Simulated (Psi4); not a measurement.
**BH2I (SMILES [H]B([H])I) at HF-D3(BJ)/def2-TZVPPD (core potential)**

Aim: the vertical singlet–triplet gap of BH2I at HF-D3(BJ)/def2-TZVPPD (core potential), from 2 runs. 

The results are computed with Psi4 1.11.

3 further runs of the same task are left out: 1 that didn't finish, 2 set aside as unsound or not needed.

## 1. Starting point

BH2I: 4 atoms, total charge 0, spin state singlet. SMILES: `[H]B([H])I`. The coordinates come from a GFN2-xTB relaxation.

Bond lengths: B1–I4 2.077 Å, B1–H2 1.166 Å, B1–H3 1.166 Å. Angles: H2–B1–I4 119.3°, H3–B1–I4 119.3°, H2–B1–H3 121.4°.

## 2. Energy and one-electron properties at HF-D3(BJ)/def2-TZVPPD (core potential)

File input.in:

```
memory 1600 mb

molecule system {
  0 1
  B      0.120270     0.200400     0.009210
  H      1.285620     0.164580     0.040540
  H     -0.456840     1.213900     0.007680
  I     -0.949040    -1.578880    -0.057440
  units angstrom
}

set basis def2-TZVPPD
set scf_type direct

energy_value, wavefunction = energy('hf-d3bj2b', return_wfn=True)
oeprop(wavefunction, 'MAYER_INDICES', 'NO_OCCUPATIONS', 'DIPOLE', 'MULLIKEN_CHARGES', 'ESP_AT_NUCLEI')
print_variables()
```

On the command line:

```
$ psi4 -n 1 input.in input.out
```

input.out:

```text
[...]
    !!!  WARNING: ECP capability is in beta. Please check occupations closely.  !!!
[...]
  Running in c1 symmetry.
[...]
  Nuclear repulsion =   45.974300136406690
[...]
  Multiplicity = 1
[...]
  Nalpha       = 16
  Nbeta        = 16
[...]
    Number of basis functions: 130
[...]
   @DF-RHF iter   1:  -322.28823300033883   -2.71572e+00   5.69226e-03 DIIS/ADIIS
[...]
   @RHF iter  11:  -322.54134556413845   -1.12221e-08   1.71545e-07 DIIS
[...]
    Orbital Energies [Eh]
    ---------------------
    Doubly Occupied:
       1A     -7.737077     2A     -7.660910     3A     -5.588548
       4A     -5.584958     5A     -5.582604     6A     -2.284868
       7A     -2.282519     8A     -2.280090     9A     -2.275973
      10A     -2.275745    11A     -0.920921    12A     -0.694054
      13A     -0.546491    14A     -0.465596    15A     -0.392584
      16A     -0.370004
[...]
  @RHF Final Energy:  -322.54134556413845
   => Energetics <=
    Nuclear Repulsion Energy =             45.9743001364066899
    One-Electron Energy =                -643.1067426263798552
    Two-Electron Energy =                 274.6104260257843634
    Total Energy =                       -322.5413455641384530
[...]
 Multipole Moments:
 ------------------------------------------------------------------------------------
     Multipole            Electronic (a.u.)      Nuclear  (a.u.)        Total (a.u.)
 ------------------------------------------------------------------------------------
 L = 1.  Multiply by 2.5417464519 to convert [e a0] to [Debye]
 Dipole X            :         -8.8099271            8.9813985            0.1714714
 Dipole Y            :        -14.6575528           14.9429788            0.2854260
 Dipole Z            :         -0.5379334            0.5498269            0.0118934
 Magnitude           :                                                    0.3331845
[...]
  Mulliken Charges: (a.u.)
   Center  Symbol    Alpha    Beta     Spin     Total
       1     B     2.49608  2.49608  0.00000  0.00784
       2     H     0.49784  0.49784  0.00000  0.00431
       3     H     0.49786  0.49786  0.00000  0.00429
       4     I    12.50822 12.50822  0.00000 -0.01644
   Total alpha = 16.00000, Total beta = 16.00000, Total charge =  0.00000
  Mayer Bond Indices:
[...]
```

It took 6.3 s on 1 thread of Intel Xeon 6975P-C (Granite Rapids), shared host; peak memory 0.25 GiB.

Atomic charges (e):

```csv
atom,Mulliken
B1,+0.008
H2,+0.004
H3,+0.004
I4,-0.016
```

## 3. The triplet, same level

File calc.dat:

```
memory 1600 MB

molecule system {
  0 3
  B      0.120270     0.200400     0.009210
  H      1.285620     0.164580     0.040540
  H     -0.456840     1.213900     0.007680
  I     -0.949040    -1.578880    -0.057440
  units angstrom
}

set basis def2-TZVPPD
set reference uhf
set scf_type direct

result, w = energy("hf-d3bj2b", return_wfn=True)
oeprop(w, "MAYER_INDICES", "NO_OCCUPATIONS", "DIPOLE", "MULLIKEN_CHARGES", "ESP_AT_NUCLEI", title="HF-D3BJ2B")
```

On the command line:

```
$ psi4 -i calc.dat -o calc.out -n 1
```

calc.out:

```text
[...]
    !!!  WARNING: ECP capability is in beta. Please check occupations closely.  !!!
[...]
  Running in c1 symmetry.
[...]
  Nuclear repulsion =   45.974300136406690
[...]
  Multiplicity = 3
[...]
  Nalpha       = 17
  Nbeta        = 15
[...]
    Number of basis functions: 130
[...]
   @DF-UHF iter   1:  -322.16019693026499   -2.58768e+00   5.27413e-03 DIIS/ADIIS
[...]
   @UHF iter  14:  -322.40204368217729   -3.53048e-08   5.26627e-07 DIIS
[...]
   @S^2 Observed:                2.019907822E+00
[...]
    Orbital Energies [Eh]
    ---------------------
    Alpha Occupied:
       1A     -7.823173     2A     -7.564314     3A     -5.684684
       4A     -5.665747     5A     -5.662898     6A     -2.375668
       7A     -2.371493     8A     -2.367818     9A     -2.354871
      10A     -2.354350    11A     -1.004748    12A     -0.689558
      13A     -0.537419    14A     -0.480453    15A     -0.470566
      16A     -0.450352    17A     -0.233589
    Alpha Virtual:
      18A      0.026680    19A      0.044979    20A      0.052699
      21A      0.057057    22A      0.102801    23A      0.120225
      24A      0.137043    25A      0.146250    26A      0.151695
[...]
  @UHF Final Energy:  -322.40204368217729
   => Energetics <=
    Nuclear Repulsion Energy =             45.9743001364066899
    One-Electron Energy =                -641.5782583407151378
    Two-Electron Energy =                 273.2212436220808058
    Total Energy =                       -322.4020436821772932
  UHF NO Occupations:
  HONO-2 :   15  A 1.9949189
  HONO-1 :   16  A 1.0000000
[...]
 Multipole Moments:
 ------------------------------------------------------------------------------------
     Multipole            Electronic (a.u.)      Nuclear  (a.u.)        Total (a.u.)
 ------------------------------------------------------------------------------------
 L = 1.  Multiply by 2.5417464519 to convert [e a0] to [Debye]
 Dipole X            :         -9.7288638            8.9813985           -0.7474653
 Dipole Y            :        -16.1867109           14.9429788           -1.2437321
 Dipole Z            :         -0.5982230            0.5498269           -0.0483961
 Magnitude           :                                                    1.4518665
[...]
  Mulliken Charges: (a.u.)
   Center  Symbol    Alpha    Beta     Spin     Total
       1     B     3.20088  2.14575  1.05513 -0.34663
       2     H     0.49229  0.52820 -0.03591 -0.02049
       3     H     0.49228  0.52818 -0.03590 -0.02045
       4     I    12.81456 11.79788  1.01668  0.38756
   Total alpha = 17.00000, Total beta = 15.00000, Total charge =  0.00000
  Mayer Bond Indices:
  Total Bond Index:
  Irrep: 1 Size: 4 x 4
[...]
```

It took 6.9 s on 1 thread of Intel Xeon 6975P-C (Granite Rapids), shared host; peak memory 0.25 GiB.

Atomic charges (e):

```csv
atom,Mulliken
B1,-0.347
H2,-0.020
H3,-0.020
I4,+0.388
```

## 4. Outcome

Level: HF-D3(BJ)/def2-TZVPPD (core potential).

| quantity | value |
| --- | --- |
| singlet: total energy | -322.54135 Eh |
| singlet: dipole moment | 0.85 D |
| singlet: HOMO energy | -10.07 eV |
| singlet: LUMO energy | 1.12 eV |
| singlet: HOMO–LUMO gap | 11.19 eV |
| singlet: dispersion energy | -50.75 kJ/mol |
| triplet: total energy | -322.40204 Eh |
| triplet: dipole moment | 3.69 D |
| triplet: HOMO energy (highest over α and β) | -6.36 eV |
| triplet: LUMO energy (lowest over α and β) | -2.42 eV |
| triplet: dispersion energy | -50.75 kJ/mol |
| triplet: ⟨S²⟩ | 2.020 |
| vertical energy of the triplet above the singlet | 3.791 eV |

**Reading.** At this shape the triplet lies 3.79 eV (87 kcal/mol) above the singlet. Mulliken charges (triplet) run from -0.35 on B1 to +0.39 on I4; in a basis this large or diffuse they mean little.
